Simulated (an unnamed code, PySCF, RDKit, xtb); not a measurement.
# C2H3NSn: from the formula to a structure, part 2 of 2

Given the formula C2H3NSn and nothing else, which arrangement of the atoms is the most stable in the gas at 400 K, and what are its properties?

xtb, the unnamed code and PySCF; isolated molecules.

### Step 11. c323a at CCSD(T)/def2-TZVP

The input, input.yaml:

```yaml
crystal:
  periodic: [false, false, false]
  atoms:
    - {symbol: C, position_ang: [-2.020560, 1.950774, -0.300269]}
    - {symbol: C, position_ang: [-1.080141, 2.121217, -1.227428]}
    - {symbol: "N", position_ang: [-0.232282, 2.265417, -2.069374]}
    - {symbol: Sn, position_ang: [1.264646, 2.752193, -3.403775]}
    - {symbol: H, position_ang: [-2.221606, 2.736937, 0.430657]}
    - {symbol: H, position_ang: [-2.595899, 1.023152, -0.266052]}
    - {symbol: H, position_ang: [1.059408, 1.170043, -4.201627]}
basis:
  gaussian:
    orbitals: def2-TZVP
correlation:
  method: ccsd_t
  frozen_orbitals: {Sn: 4, C: 1, "N": 1, H: 0}
```

Started as:

```
dft run input.yaml --threads 2 --pin off --max-ram 4350MiB --events-out events.jsonl --progress --plain --runs-dir runs
```

The log of the run, shortened:

```text
Warning: RAYON_NUM_THREADS=2 ignored (pool sized by the plan → 2); use --threads N
Functional definition: HF
  name "HF"
[...]
1220 factors; integrals over basis functions are off by at most 1.2e-3 eV
[...]
mean field -9395.65434184 eV, -345.2839284593 hartree, gradient 1.2e-6 eV, S^2 0.000000; 0 other end points of the search recorded, 0 dependent functions left out
7 core orbitals not correlated: weight in the atoms' cores, before any rotation towards them, 1.000 or more for the frozen orbitals, at most 0.000 for the correlated occupied ones
reference -9395.65434184 eV, -345.2839284593 hartree; 15, 15 occupied and 139, 139 virtual orbitals, 1220 factors
second order -21.94205058 eV of doubles, -0.00000000 eV of singles
cycle   1  -21.38237279 eV  change    5.6e-1 eV  update   1.4e-1
[...]
cycle  13  -22.18918634 eV  change    1.6e-6 eV  update   4.1e-6
perturbative correction -1.01553191 eV, -0.0373201092 hartree
Total energy: -9418.85906009 eV, -346.1366861263 hartree
```

It took 54 s on 2 threads of Arm Neoverse V1, shared host; peak memory 1.5 GiB.

For c296a the log finds that unrestricted Hartree-Fock orbitals lie lower, a sign to watch the closed-shell reference there.

### Step 12. Putting it together

Energies in kcal/mol from c296a; G adds the thermal terms to the CCSD(T)/def2-TZVP energy. The columns left of the relaxed level are at the tight-binding geometries.

| label | SMILES | spin | GFN2-xTB | HF/STO-3G | r2SCAN-D4/def2-SVP | r2SCAN-D4/def2-SVP, relaxed | HF/def2-TZVP | MP2/def2-TZVP | CCSD(T)/def2-TZVP | G | share at equilibrium | T1 |
| --- | --- | --- | --- | --- | --- | --- | --- | --- | --- | --- | --- | --- |
| c296a | [CH3][C]1[N][Sn]1 ‡ | singlet | 0.0 | 0.0 | 0.0 | 0.0 | 0.0 | 0.0 | 0.0 | 0.0 | 99.7 % | 0.016 |
| c323a | [CH2][C][N][SnH] ‡ | singlet | -19.2 | 13.3 | 2.7 | 1.6 | -3.9 | 14.6 | 9.5 | 5.0 | 0.2 % | 0.020 |
| c063a | [CH]1[CH2][Sn][N]1 ‡ | singlet | 0.8 | 0.0 | 6.6 | 5.2 | 5.5 | 7.6 | 5.7 | 5.9 | 0.1 % | 0.022 |
| c030a | [CH]1[CH][Sn][NH]1 ‡ | singlet | 1.1 | 9.9 | 3.6 | 2.7 | 2.3 | 7.3 | 5.6 | 6.3 | < 0.1 % | 0.019 |

‡ marks the bonded skeleton alone, with all bonds drawn single: no Lewis structure was assigned that passes a check against the bond lengths.

Lowest found: c296a, `[CH3][C]1[N][Sn]1` ‡, a singlet of point group Cs. Bond lengths: C1–C2 1.491 Å, C2–N3 1.264 Å, C2–Sn4 2.159 Å, N3–Sn4 2.210 Å, C1–H5 1.101 Å, C1–H6 1.101 Å, C1–H7 1.103 Å. Some angles: C1–C2–N3 131.3°, C1–C2–Sn4 153.3°, N3–C2–Sn4 75.4°, C2–N3–Sn4 71.0°, C2–Sn4–N3 33.6°, C2–C1–H5 109.9°, C2–C1–H6 109.9°, C2–C1–H7 110.8°, H5–C1–H6 106.7°, H5–C1–H7 109.7°.

```xyz
7

C     1.0416   -0.0165   -1.2216
C    -0.4040    0.3330   -1.3305
N    -1.0276    1.3983   -1.0570
Sn   -2.4622   -0.1035   -1.8132
H     1.4315   -0.3108   -2.2085
H     1.1677   -0.8870   -0.5591
H     1.6228    0.8358   -0.8308
```

‡ marks the bonded skeleton alone, with all bonds drawn single: no Lewis structure was assigned that passes a check against the bond lengths.

### Step 13. Density, orbitals and dipole (PBE0/def2-TZVPD)

The input, input.yaml:

```yaml
crystal:
  periodic: [false, false, false]
  atoms:
    - symbol: C
      position_ang: [1.041607, -0.016480, -1.221572]
    - symbol: C
      position_ang: [-0.404028, 0.333037, -1.330477]
    - symbol: "N"
      position_ang: [-1.027595, 1.398279, -1.056971]
    - symbol: Sn
      position_ang: [-2.462248, -0.103515, -1.813210]
    - symbol: H
      position_ang: [1.431466, -0.310799, -2.208471]
    - symbol: H
      position_ang: [1.167732, -0.887015, -0.559100]
    - symbol: H
      position_ang: [1.622813, 0.835758, -0.830826]
basis:
  gaussian:
    orbitals: def2-TZVPD
hamiltonian:
  xc: pbe0
output:
  forces: true
  orbitals: {seedname: orbitals}
```

Started as:

```
dft run input.yaml --threads 2 --pin off --max-ram 4350MiB --events-out events.jsonl --progress --plain --runs-dir runs
```

The log of the run, shortened:

```text
Warning: RAYON_NUM_THREADS=2 ignored (pool sized by the plan → 2); use --threads N
Functional definition: PBE0
  name "PBE0"
[...]
1168 factors; their error is unknown
[...]
mean field -9440.28846834 eV, -346.9242023540 hartree, gradient 5.1e-5 eV, S^2 0.000000; 0 other end points of the search recorded, 0 dependent functions left out
[...]
reference -9440.28850339 eV, -346.9242036421 hartree; 22, 22 occupied and 172, 172 virtual orbitals, 1168 factors
[...]
Atom 2 at    -1.027595     1.398279    -1.056971 Å, force     0.058506    -0.912958    -0.310644 eV/Å
Atom 3 at    -2.462248    -0.103515    -1.813210 Å, force     0.552736     0.365081     0.216682 eV/Å
Atom 4 at     1.431466    -0.310799    -2.208471 Å, force    -0.116386     0.091610     0.249890 eV/Å
Atom 5 at     1.167732    -0.887015    -0.559100 Å, force    -0.050325     0.235426    -0.162383 eV/Å
Atom 6 at     1.622813     0.835758    -0.830826 Å, force    -0.151745    -0.225545    -0.103122 eV/Å
Dipole moment:    -0.018223    -0.472929    -0.168689 e Å
```

Run time: 5.7 s. Hardware: 2 threads of Arm Neoverse V1, shared host.

### Step 14. Frequencies after a tight-binding relaxation (GFN2-xTB)

The input, start.xyz:

```xyz
7
c296a
C      1.041607    -0.016480    -1.221572
C     -0.404028     0.333037    -1.330477
N     -1.027595     1.398279    -1.056971
Sn    -2.462248    -0.103515    -1.813210
H      1.431466    -0.310799    -2.208471
H      1.167732    -0.887015    -0.559100
H      1.622813     0.835758    -0.830826
```

Started as:

```
xtb start.xyz --gfn 2 --ohess tight
```

The log of the run, shortened:

```text
[...]
         ::                     SUMMARY                     ::
         :::::::::::::::::::::::::::::::::::::::::::::::::::::
         :: total energy             -10.778220181881 Eh    ::
         :: gradient norm              0.000031352991 Eh/a0 ::
         :: HOMO-LUMO gap              1.640460917518 eV    ::
         ::.................................................::
         :: SCC energy               -10.898025399919 Eh    ::
         :: -> isotropic ES            0.011285711177 Eh    ::
         :: -> anisotropic ES          0.005738495931 Eh    ::
         :: -> anisotropic XC          0.007304202664 Eh    ::
         :: -> dispersion             -0.004039691564 Eh    ::
         :: repulsion energy           0.119805218037 Eh    ::
         :: add. restraining           0.000000000000 Eh    ::
         :: total charge              -0.000000000000 e     ::
         :::::::::::::::::::::::::::::::::::::::::::::::::::::
[...]
          | TOTAL ENERGY              -10.778220181885 Eh   |
          | TOTAL ENTHALPY            -10.727545157644 Eh   |
          | TOTAL FREE ENERGY         -10.763615992887 Eh   |
          | GRADIENT NORM               0.000031339869 Eh/α |
[...]
```

### Step 15. Electronic excitations (TD-B3LYP/def2-SVPD)

An in-house driver calls PySCF's response routines at TD-B3LYP/def2-SVPD; it has no typed input.

The log of the run:

```text
coarse grid: 30928 points
cycle   1  E = -343.2279513538  dE = -1.895e+01  |g| = 3.287e+00  |ddm| = 1.124e+01
cycle   2  E = -274.7598709657  dE =  6.847e+01  |g| = 9.208e+00  |ddm| = 2.419e+01
cycle   3  E = -346.6658847858  dE = -7.191e+01  |g| = 1.196e+00  |ddm| = 2.253e+01
cycle   4  E = -343.6080894883  dE =  3.058e+00  |g| = 2.618e+00  |ddm| = 3.867e+00
cycle   5  E = -346.9619679669  dE = -3.354e+00  |g| = 3.579e-01  |ddm| = 3.308e+00
cycle   6  E = -346.9878561339  dE = -2.589e-02  |g| = 2.308e-01  |ddm| = 9.114e-01
cycle   7  E = -347.0021699134  dE = -1.431e-02  |g| = 9.273e-02  |ddm| = 4.452e-01
cycle   8  E = -347.0043388568  dE = -2.169e-03  |g| = 3.405e-02  |ddm| = 1.761e-01
cycle   9  E = -347.0046914843  dE = -3.526e-04  |g| = 7.863e-03  |ddm| = 5.644e-02
cycle  10  E = -347.0047074832  dE = -1.600e-05  |g| = 1.879e-03  |ddm| = 1.611e-02
cycle  11  E = -347.0047085711  dE = -1.088e-06  |g| = 2.629e-04  |ddm| = 4.502e-03
final grid: 63568 points
cycle  12  E = -347.0047230800  dE =  5.003e-08  |g| = 5.287e-04  |ddm| = 3.052e-03
cycle  13  E = -347.0047225164  dE =  5.636e-07  |g| = 1.449e-03  |ddm| = 2.889e-03
cycle  14  E = -347.0047231649  dE = -6.486e-07  |g| = 1.198e-04  |ddm| = 2.091e-03
cycle  15  E = -347.0047231685  dE = -3.611e-09  |g| = 2.992e-05  |ddm| = 1.773e-04
cycle  16  E = -347.0047231688  dE = -2.632e-10  |g| = 2.804e-06  |ddm| = 5.175e-05
converged SCF energy = -347.0047231688

Static polarisability (au): isotropic 78.596, principal 53.891 68.803 113.094

Singlet excitations
state   eV       nm        f      main configurations
  1   1.3336    929.7   0.00000   H->L 1.00
  2   3.6607    338.7   0.00170   H->L+2 0.99
  3   3.8653    320.8   0.09863   H->L+1 0.80
  4   4.3969    282.0   0.04155   H-1->L 0.96
  5   4.5281    273.8   0.11245   H->L+3 0.91
  6   4.8099    257.8   0.03791   H->L+4 0.88
  7   5.5228    224.5   0.07572   H-2->L 0.73, H-1->L+1 0.12
  8   5.6857    218.1   0.03143   H->L+5 0.98

Triplet excitations (Tamm-Dancoff, eV): 0.9417 2.4498 3.1593
```

The roots found:

| excited state | energy (eV) | strength |
| --- | --- | --- |
| 1 | 1.334 | 0.0000 |
| 2 | 3.661 | 0.0017 |
| 3 | 3.865 | 0.0986 |
| 4 | 4.397 | 0.0415 |
| 5 | 4.528 | 0.1124 |
| 6 | 4.810 | 0.0379 |
| 7 | 5.523 | 0.0757 |
| 8 | 5.686 | 0.0314 |

### Step 16. The cation at the same geometry (PBE0/def2-TZVPD)

The input, input.yaml:

```yaml
crystal:
  periodic: [false, false, false]
  atoms:
    - {symbol: C, position_ang: [1.041607, -0.016480, -1.221572]}
    - {symbol: C, position_ang: [-0.404028, 0.333037, -1.330477]}
    - {symbol: N, position_ang: [-1.027595, 1.398279, -1.056971]}
    - {symbol: Sn, position_ang: [-2.462248, -0.103515, -1.813210]}
    - {symbol: H, position_ang: [1.431466, -0.310799, -2.208471]}
    - {symbol: H, position_ang: [1.167732, -0.887015, -0.559100]}
    - {symbol: H, position_ang: [1.622813, 0.835758, -0.830826]}
basis:
  gaussian:
    orbitals: def2-TZVPD
total_charge: 1
magnetization:
  spin_polarized: true
  initial_magnetization: 1
hamiltonian:
  xc: {name: PBE0}
```

Started as:

```
dft run input.yaml --threads 2 --pin off --max-ram 4350MiB --events-out events.jsonl --progress --plain --runs-dir runs
```

The log of the run, shortened:

```text
Warning: RAYON_NUM_THREADS=2 ignored (pool sized by the plan → 2); use --threads N
Functional definition: PBE0
  name "PBE0"
[...]
1168 factors; their error is unknown
[...]
mean field -9433.07773536 eV, -346.6592128049 hartree, gradient 6.2e-5 eV, S^2 0.757763; 0 other end points of the search recorded, 0 dependent functions left out
reference -9433.07776882 eV, -346.6592140343 hartree; 22, 21 occupied and 172, 173 virtual orbitals, 1168 factors
Total energy: -9433.07776882 eV, -346.6592140343 hartree
```

Wall time 7.8 s (2 threads of Arm Neoverse V1, shared host); peak memory 0.52 GiB.

Difference from the parent: 7.21 eV.

### Step 17. The anion at the same geometry (PBE0/def2-TZVPD)

The input, input.yaml:

```yaml
crystal:
  periodic: [false, false, false]
  atoms:
    - symbol: C
      position_ang: [1.041607, -0.016480, -1.221572]
    - symbol: C
      position_ang: [-0.404028, 0.333037, -1.330477]
    - symbol: "N"
      position_ang: [-1.027595, 1.398279, -1.056971]
    - symbol: Sn
      position_ang: [-2.462248, -0.103515, -1.813210]
    - symbol: H
      position_ang: [1.431466, -0.310799, -2.208471]
    - symbol: H
      position_ang: [1.167732, -0.887015, -0.559100]
    - symbol: H
      position_ang: [1.622813, 0.835758, -0.830826]
basis:
  gaussian: {orbitals: def2-TZVPD}
total_charge: -1
magnetization: {spin_polarized: true, initial_magnetization: 1}
hamiltonian: {xc: pbe0}
scf: {lower_state_search: off}
```

Started as:

```
dft run input.yaml --threads 2 --pin off --max-ram 4350MiB --events-out events.jsonl --progress --plain --runs-dir runs
```

The log of the run, shortened:

```text
Warning: RAYON_NUM_THREADS=2 ignored (pool sized by the plan → 2); use --threads N
Functional definition: PBE0
  name "PBE0"
[...]
1168 factors; their error is unknown
[...]
mean field -9441.10883278 eV, -346.9543501912 hartree, gradient 6.1e-6 eV, S^2 0.761229; 0 other end points of the search recorded, 0 dependent functions left out
reference -9441.10886723 eV, -346.9543514572 hartree; 23, 22 occupied and 171, 172 virtual orbitals, 1168 factors
Total energy: -9441.10886723 eV, -346.9543514572 hartree
Checks for a lower state left out: stability, starts, cluster_reference, orbital_swaps, neighbouring_geometries, increment
```

Wall time 5.7 s (2 threads of Arm Neoverse V1, shared host).

Parent less the species with the added electron: 0.82 eV.

### Step 18. The triplet at the same geometry (PBE0/def2-TZVPD)

The input, input.yaml:

```yaml
crystal:
  periodic: [false, false, false]
  atoms:
    - {symbol: C, position_ang: [1.041607, -0.016480, -1.221572]}
    - {symbol: C, position_ang: [-0.404028, 0.333037, -1.330477]}
    - {symbol: N, position_ang: [-1.027595, 1.398279, -1.056971]}
    - {symbol: Sn, position_ang: [-2.462248, -0.103515, -1.813210]}
    - {symbol: H, position_ang: [1.431466, -0.310799, -2.208471]}
    - {symbol: H, position_ang: [1.167732, -0.887015, -0.559100]}
    - {symbol: H, position_ang: [1.622813, 0.835758, -0.830826]}
basis:
  gaussian: {orbitals: def2-TZVPD}
magnetization: {spin_polarized: true, initial_magnetization: 2}
hamiltonian: {xc: {name: PBE0}}
```

Started as:

```
dft run input.yaml --threads 2 --pin off --max-ram 4350MiB --events-out events.jsonl --progress --plain --runs-dir runs
```

The log of the run, shortened:

```text
Warning: RAYON_NUM_THREADS=2 ignored (pool sized by the plan → 2); use --threads N
Functional definition: PBE0
  name "PBE0"
[...]
1168 factors; their error is unknown
[...]
mean field -9439.35944680 eV, -346.8900614423 hartree, gradient 6.4e-5 eV, S^2 2.014647; 2 other end points of the search recorded, 0 dependent functions left out
reference -9439.35948373 eV, -346.8900627995 hartree; 23, 21 occupied and 171, 173 virtual orbitals, 1168 factors
Total energy: -9439.35948373 eV, -346.8900627995 hartree
```

Wall time 9 s (2 threads of Arm Neoverse V1, shared host); peak memory 0.53 GiB.

It lies 0.93 eV above the singlet.

### Step 19. Stability of the closed-shell solution (PBE0/def2-SVP)

The input, calc.py:

```python
from pyscf import gto, dft

mol = gto.Mole()
mol.atom = '''
C      1.041607    -0.016480    -1.221572
C     -0.404028     0.333037    -1.330477
N     -1.027595     1.398279    -1.056971
Sn    -2.462248    -0.103515    -1.813210
H      1.431466    -0.310799    -2.208471
H      1.167732    -0.887015    -0.559100
H      1.622813     0.835758    -0.830826
'''
mol.ecp = {'Sn': 'def2-svp'}
mol.verbose = 3
mol.max_memory = 3100
mol.basis = 'def2-svp'
mol.charge = 0
mol.build()

ks = dft.RKS(mol)
ks.xc = 'pbe0'
ks = ks.density_fit(auxbasis='def2-universal-jkfit')
ks.grids.level = 3
ks.max_cycle = 100
ks.kernel()
if not ks.converged:
    ks = ks.newton().run(ks.mo_coeff, ks.mo_occ)

e_final = ks.e_tot
print(f'total energy: {e_final:.8f} hartree')
mo_i, mo_e, stable_i, stable_e = ks.stability(internal=True, external=True, return_status=True)
print('stable: internal', stable_i, 'external', stable_e)
```

Started as:

```
OMP_NUM_THREADS=2 python calc.py
```

The log of the run:

```text
converged SCF energy = -346.766039066873
total energy: -346.76603907 hartree
<class 'pyscf.df.df_jk.DFRKS'> wavefunction is stable in the internal stability analysis
<class 'pyscf.df.df_jk.DFRKS'> wavefunction is stable in the real -> complex stability analysis
<class 'pyscf.df.df_jk.DFRKS'> wavefunction is stable in the RHF/RKS -> UHF/UKS stability analysis
stable: internal True external True
```

### Step 20. Results

What follows sums up all 2 parts.

| quantity | value |
| --- | --- |
| lowest structure found | [CH3][C]1[N][Sn]1 ‡, singlet, Cs |
| next finalist | [CH2][C][N][SnH] ‡, singlet, 5.0 kcal/mol higher in G |
| share at equilibrium, among the finalists | 99.7 % |
| funnel | 38 starts, 33 minima at GFN2-xTB, 11 screening runs, 3 rescued, 6 relaxed, 4 ranked |
| harmonic wavenumbers, lowest and highest (r2SCAN-D4/def2-SVP) | 119 and 3137 cm⁻¹ |
| rotational constants, same geometry | 0.5493, 0.07421, 0.06619 cm⁻¹ |
| dipole moment (PBE0/def2-TZVPD) | 2.41 D |
| HOMO energy (PBE0/def2-TZVPD) | -5.30 eV |
| LUMO energy (PBE0/def2-TZVPD) | -2.47 eV |
| HOMO–LUMO gap (PBE0/def2-TZVPD) | 2.82 eV |
| lowest excitation (TD-B3LYP/def2-SVPD) | 1.33 eV (f = 0.000) |
| strongest of the states computed, same level | 4.53 eV (f = 0.112) |
| lowest triplet excitation, same level, Tamm-Dancoff | 0.94 eV |
| vertical ionisation energy | 7.21 eV |
| vertical electron affinity | 0.82 eV |
| vertical triplet less singlet | +0.93 eV |

**Reading.** The search ends on `[CH3][C]1[N][Sn]1` ‡. The margin of 5.0 kcal/mol over the next finalist is beyond the usual error of the last level; it says nothing of structures that weren't ranked. HF/STO-3G, r2SCAN-D4/def2-SVP, r2SCAN-D4/def2-SVP, relaxed and MP2/def2-TZVP already put its bonding pattern lowest among the structures in one piece; GFN2-xTB and HF/def2-TZVP favour the singlet [CH2][C][N][SnH] ‡. A large T1 diagnostic among the finalists warns that one reference determinant may not suffice. It concerns: the finalist [CH2][C][N][SnH] ‡ (singlet); the finalist [CH]1[CH2][Sn][N]1 ‡ (singlet). Spin-orbit coupling, which matters for elements this heavy, is left out. Lowest found is not proven lowest: the search is finite, and each finalist counts with one conformer. Patterns outside the rules of the enumeration were met only by chance.

‡ marks the bonded skeleton alone, with all bonds drawn single: no Lewis structure was assigned that passes a check against the bond lengths.
